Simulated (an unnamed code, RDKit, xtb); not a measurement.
# C5H8BrCl: which of the isomers drawn lies lowest?, part 2 of 2

A sample of isomers of C5H8BrCl is drawn. Aim: find which of them has the lowest free energy at 298.15 K, then its properties. The sample is small against all isomers, and the most stable one of this formula need not be in it.

xtb, the unnamed code and PySCF; isolated molecules. Earlier steps stand in the parts before.

### 9 The final energy

Single points at CCSD(T)/def2-SVP + MP2/def2-TZVPP - MP2/def2-SVP on the refined geometries decide the order.

c525a, CCSD(T)/def2-SVP:

input.yaml

```yaml
crystal:
  periodic: [false, false, false]
  atoms:
    - {symbol: C, position_ang: [-0.948558, -0.000973, 1.227504]}
    - {symbol: C, position_ang: [-0.785058, -0.698025, -0.140150]}
    - {symbol: C, position_ang: [-0.246397, 0.393981, -1.071730]}
    - {symbol: C, position_ang: [0.639137, 1.239245, -0.163378]}
    - {symbol: C, position_ang: [-0.164847, 1.327258, 1.129323]}
    - {symbol: Br, position_ang: [2.373586, 0.325038, 0.145533]}
    - {symbol: Cl, position_ang: [-0.358081, -1.048884, 2.583702]}
    - {symbol: H, position_ang: [-2.003421, 0.184687, 1.471814]}
    - {symbol: H, position_ang: [-0.039376, -1.501068, -0.043471]}
    - {symbol: H, position_ang: [-1.722709, -1.152143, -0.493426]}
    - {symbol: H, position_ang: [0.276095, 0.003465, -1.957053]}
    - {symbol: H, position_ang: [-1.067718, 1.044461, -1.427969]}
    - {symbol: H, position_ang: [0.923386, 2.213770, -0.581061]}
    - {symbol: H, position_ang: [-0.885972, 2.156723, 1.013293]}
    - {symbol: H, position_ang: [0.437923, 1.538318, 2.022320]}
basis:
  gaussian: {orbitals: def2-SVP}
correlation: {method: ccsd_t, frozen_orbitals: {Br: 9, C: 1, H: 0, Cl: 5}}
```

Started as:

```sh
$ dft run input.yaml --threads 4 --pin off --max-ram 7830MiB --events-out events.jsonl --progress --plain --runs-dir runs
```

Standard output (excerpt; [...] marks lines left out):

```text
Warning: RAYON_NUM_THREADS=4 ignored (pool sized by the plan → 4); use --threads N
Functional definition: HF
  name "HF"
[...]
1611 factors; integrals over basis functions are off by at most 1.4e-3 eV
[...]
mean field -87765.23089789 eV, -3225.3127460872 hartree, gradient 8.4e-6 eV, S^2 0.000000; 0 other end points of the search recorded, 0 dependent functions left out
19 core orbitals not correlated: weight in the atoms' cores, before any rotation towards them, 1.000 or more for the frozen orbitals, at most 0.000 for the correlated occupied ones
reference -87765.23089789 eV, -3225.3127460872 hartree; 26, 26 occupied and 115, 115 virtual orbitals, 1611 factors
second order -29.02885627 eV of doubles, -0.00000000 eV of singles
cycle   1  -29.89177001 eV  change   -8.6e-1 eV  update   1.1e-1
[...]
cycle   8  -30.71907814 eV  change   -2.0e-5 eV  update   3.0e-5
perturbative correction -0.95539232 eV, -0.0351100202 hartree
Total energy: -87796.90536834 eV, -3226.4767614068 hartree
```

It took 66 s on 4 threads of Arm Neoverse V1, shared host; peak memory 1.7 GiB.

### 10 c525a at MP2/def2-TZVPP

Changes to input.yaml since step 9:

```diff
@@ -19,3 +19,6 @@
 basis:
-  gaussian: {orbitals: def2-SVP}
-correlation: {method: ccsd_t, frozen_orbitals: {Br: 9, C: 1, H: 0, Cl: 5}}
+  gaussian:
+    orbitals: def2-TZVPP
+correlation:
+  method: mp2
+  frozen_orbitals: {Br: 9, C: 1, H: 0, Cl: 5}
```

Started as:

```sh
$ dft run input.yaml --threads 4 --pin off --max-ram 7830MiB --events-out events.jsonl --progress --plain --runs-dir runs
```

Standard output:

```text
Warning: RAYON_NUM_THREADS=4 ignored (pool sized by the plan → 4); use --threads N
[... 2 set-up lines as earlier in the session ...]
  exchange = exact_x
  correlation = 0
2151 factors; integrals over basis functions are off by at most 9.8e-4 eV
mean field evaluation 1: about -87779.6665 eV, gradient 3.5e1 eV
mean field evaluation 2: about -87780.0400 eV, gradient 3.5e1 eV
mean field evaluation 4: about -87783.7879 eV, gradient 5.3e0 eV
mean field evaluation 8: about -87783.8758 eV, gradient 3.4e-1 eV
mean field -87783.87637563 eV, -3225.9979547559 hartree, gradient 2.8e-6 eV, S^2 0.000000; 0 other end points of the search recorded, 0 dependent functions left out
19 core orbitals not correlated: weight in the atoms' cores, before any rotation towards them, 1.000 or more for the frozen orbitals, at most 0.000 for the correlated occupied ones
reference -87783.87637563 eV, -3225.9979547559 hartree; 26, 26 occupied and 312, 312 virtual orbitals, 2151 factors
second order -35.89636725 eV of doubles, -0.00000000 eV of singles
Total energy: -87819.77274288 eV, -3227.3171219208 hartree
```

Wall time 15 s (4 threads of Arm Neoverse V1, shared host); peak memory 1.5 GiB.

### 11 c218a at CCSD(T)/def2-SVP

input.yaml

```yaml
basis:
  gaussian: {orbitals: def2-SVP}
crystal:
  periodic: [false, false, false]
  atoms:
    - symbol: C
      position_ang: [2.333803, -1.008530, 0.033306]
    - symbol: C
      position_ang: [2.126350, 0.460218, 0.409998]
    - symbol: C
      position_ang: [0.995718, 1.111227, -0.324323]
    - symbol: C
      position_ang: [-0.145480, 1.556911, 0.232949]
    - symbol: C
      position_ang: [-1.281309, 2.174691, -0.478356]
    - symbol: Br
      position_ang: [-2.794022, 0.889763, -0.646965]
    - symbol: Cl
      position_ang: [1.250922, 1.236855, -2.055783]
    - symbol: H
      position_ang: [3.173825, -1.436211, 0.601053]
    - symbol: H
      position_ang: [1.431679, -1.600899, 0.251166]
    - symbol: H
      position_ang: [2.557552, -1.111318, -1.038890]
    - symbol: H
      position_ang: [1.919358, 0.553072, 1.489013]
    - symbol: H
      position_ang: [3.052051, 1.029057, 0.209004]
    - symbol: H
      position_ang: [-0.243642, 1.420233, 1.316036]
    - symbol: H
      position_ang: [-1.031316, 2.465332, -1.505003]
    - symbol: H
      position_ang: [-1.712167, 3.022458, 0.068979]
correlation: {method: ccsd_t, frozen_orbitals: {Br: 9, C: 1, H: 0, Cl: 5}}
```

Started as:

```sh
$ dft run input.yaml --threads 4 --pin off --max-ram 7830MiB --events-out events.jsonl --progress --plain --runs-dir runs
```

Standard output (excerpt; [...] marks lines left out):

```text
Warning: RAYON_NUM_THREADS=4 ignored (pool sized by the plan → 4); use --threads N
[... 2 set-up lines as earlier in the session ...]
[...]
1615 factors; integrals over basis functions are off by at most 1.3e-3 eV
[...]
mean field -87764.72556258 eV, -3225.2941753574 hartree, gradient 5.0e-6 eV, S^2 0.000000; 0 other end points of the search recorded, 0 dependent functions left out; unrestricted orbitals would lower it
19 core orbitals not correlated: weight in the atoms' cores, before any rotation towards them, 1.000 or more for the frozen orbitals, at most 0.000 for the correlated occupied ones
reference -87764.72556258 eV, -3225.2941753574 hartree; 26, 26 occupied and 115, 115 virtual orbitals, 1615 factors
second order -28.88351222 eV of doubles, -0.00000000 eV of singles
cycle   1  -29.75623476 eV  change   -8.7e-1 eV  update   1.1e-1
[...]
cycle   8  -30.62663928 eV  change   -1.6e-5 eV  update   4.2e-5
perturbative correction -0.97909271 eV, -0.0359809934 hartree
Total energy: -87796.33129457 eV, -3226.4556645848 hartree
```

Wall time 66 s (4 threads of Arm Neoverse V1, shared host); peak memory 1.7 GiB.

For c218a, c987a the log finds that unrestricted Hartree-Fock orbitals lie lower, a sign to watch the closed-shell reference there.

### 12 Free energies and the winner

Energies in kcal/mol from c525a; G adds the thermal terms to the CCSD(T)/def2-SVP + MP2/def2-TZVPP - MP2/def2-SVP energy. The columns left of the relaxed level are at the tight-binding geometries.

| label | SMILES | spin | GFN2-xTB | HF/STO-3G | r2SCAN-D4/def2-SVP | r2SCAN-D4/def2-SVP, relaxed | HF/def2-SVP | MP2/def2-SVP | CCSD(T)/def2-SVP + MP2/def2-TZVPP - MP2/def2-SVP | G | share at equilibrium | T1 |
| --- | --- | --- | --- | --- | --- | --- | --- | --- | --- | --- | --- | --- |
| c525a | Cl[C@@H]1CC[C@H](Br)C1 | singlet | 0.0 | 0.0 | 0.0 | 0.0 | 0.0 | 0.0 | 0.0 | 0.0 | 100.0 % | 0.008 |
| c987a | C=C(C)[C@H](Cl)CBr | singlet | 24.9 | 43.5 | 16.0 | 15.7 | 12.8 | 16.0 | 13.5 | 9.6 | < 0.1 % | 0.009 |
| c218a | CC/C(Cl)=C/CBr | singlet | 20.7 | 40.4 | 13.9 | 13.7 | 11.7 | 15.0 | 13.8 | 10.1 | < 0.1 % | 0.008 |

Lowest found: c525a, `Cl[C@@H]1CC[C@H](Br)C1`, a singlet. Bond lengths: C1–C2 1.544 Å, C2–C3 1.533 Å, C3–C4 1.524 Å, C1–C5 1.545 Å, C4–C5 1.525 Å, C4–Br6 1.985 Å, C1–Cl7 1.813 Å, C1–H8 1.099 Å, C2–H9 1.100 Å, C2–H10 1.100 Å, C3–H11 1.100 Å, C3–H12 1.107 Å, C4–H13 1.098 Å, C5–H14 1.105 Å, C5–H15 1.098 Å. Some angles: C1–C2–C3 104.7°, C2–C1–C5 106.1°, C2–C1–Cl7 111.5°, C5–C1–Cl7 112.3°, C2–C3–C4 103.7°, C3–C4–C5 103.3°, C3–C4–Br6 110.2°, C5–C4–Br6 110.8°, C1–C5–C4 105.8°, C1–C2–H9 108.9°.

```xyz
15

C    -0.9486   -0.0010    1.2275
C    -0.7851   -0.6980   -0.1401
C    -0.2464    0.3940   -1.0717
C     0.6391    1.2392   -0.1634
C    -0.1648    1.3273    1.1293
Br    2.3736    0.3250    0.1455
Cl   -0.3581   -1.0489    2.5837
H    -2.0034    0.1847    1.4718
H    -0.0394   -1.5011   -0.0435
H    -1.7227   -1.1521   -0.4934
H     0.2761    0.0035   -1.9571
H    -1.0677    1.0445   -1.4280
H     0.9234    2.2138   -0.5811
H    -0.8860    2.1567    1.0133
H     0.4379    1.5383    2.0223
```

### 13 Outcome

What follows sums up all 2 parts.

```
                                 quantity                                                                     value
                   lowest structure found                                           Cl[C@@H]1CC[C@H](Br)C1, singlet
                            next finalist                     C=C(C)[C@H](Cl)CBr, singlet, 9.6 kcal/mol higher in G
share at equilibrium, among the finalists                                                                   100.0 %
                                   funnel  44 starts, 41 minima at GFN2-xTB, 18 screening runs, 6 relaxed, 3 ranked
```

The search ends on `Cl[C@@H]1CC[C@H](Br)C1`. The margin of 9.6 kcal/mol over the next finalist is beyond the usual error of the last level; it says nothing of structures that weren't ranked. GFN2-xTB, HF/STO-3G, r2SCAN-D4/def2-SVP, r2SCAN-D4/def2-SVP, relaxed, HF/def2-SVP and MP2/def2-SVP already put its bonding pattern lowest among the structures in one piece. 23 minima inside the window were never screened. Lowest found is not proven lowest: the search is finite, and each finalist counts with one conformer. Only 14 drawn patterns were tried, so whole families of isomers are missing, and the result ranks this sample alone.
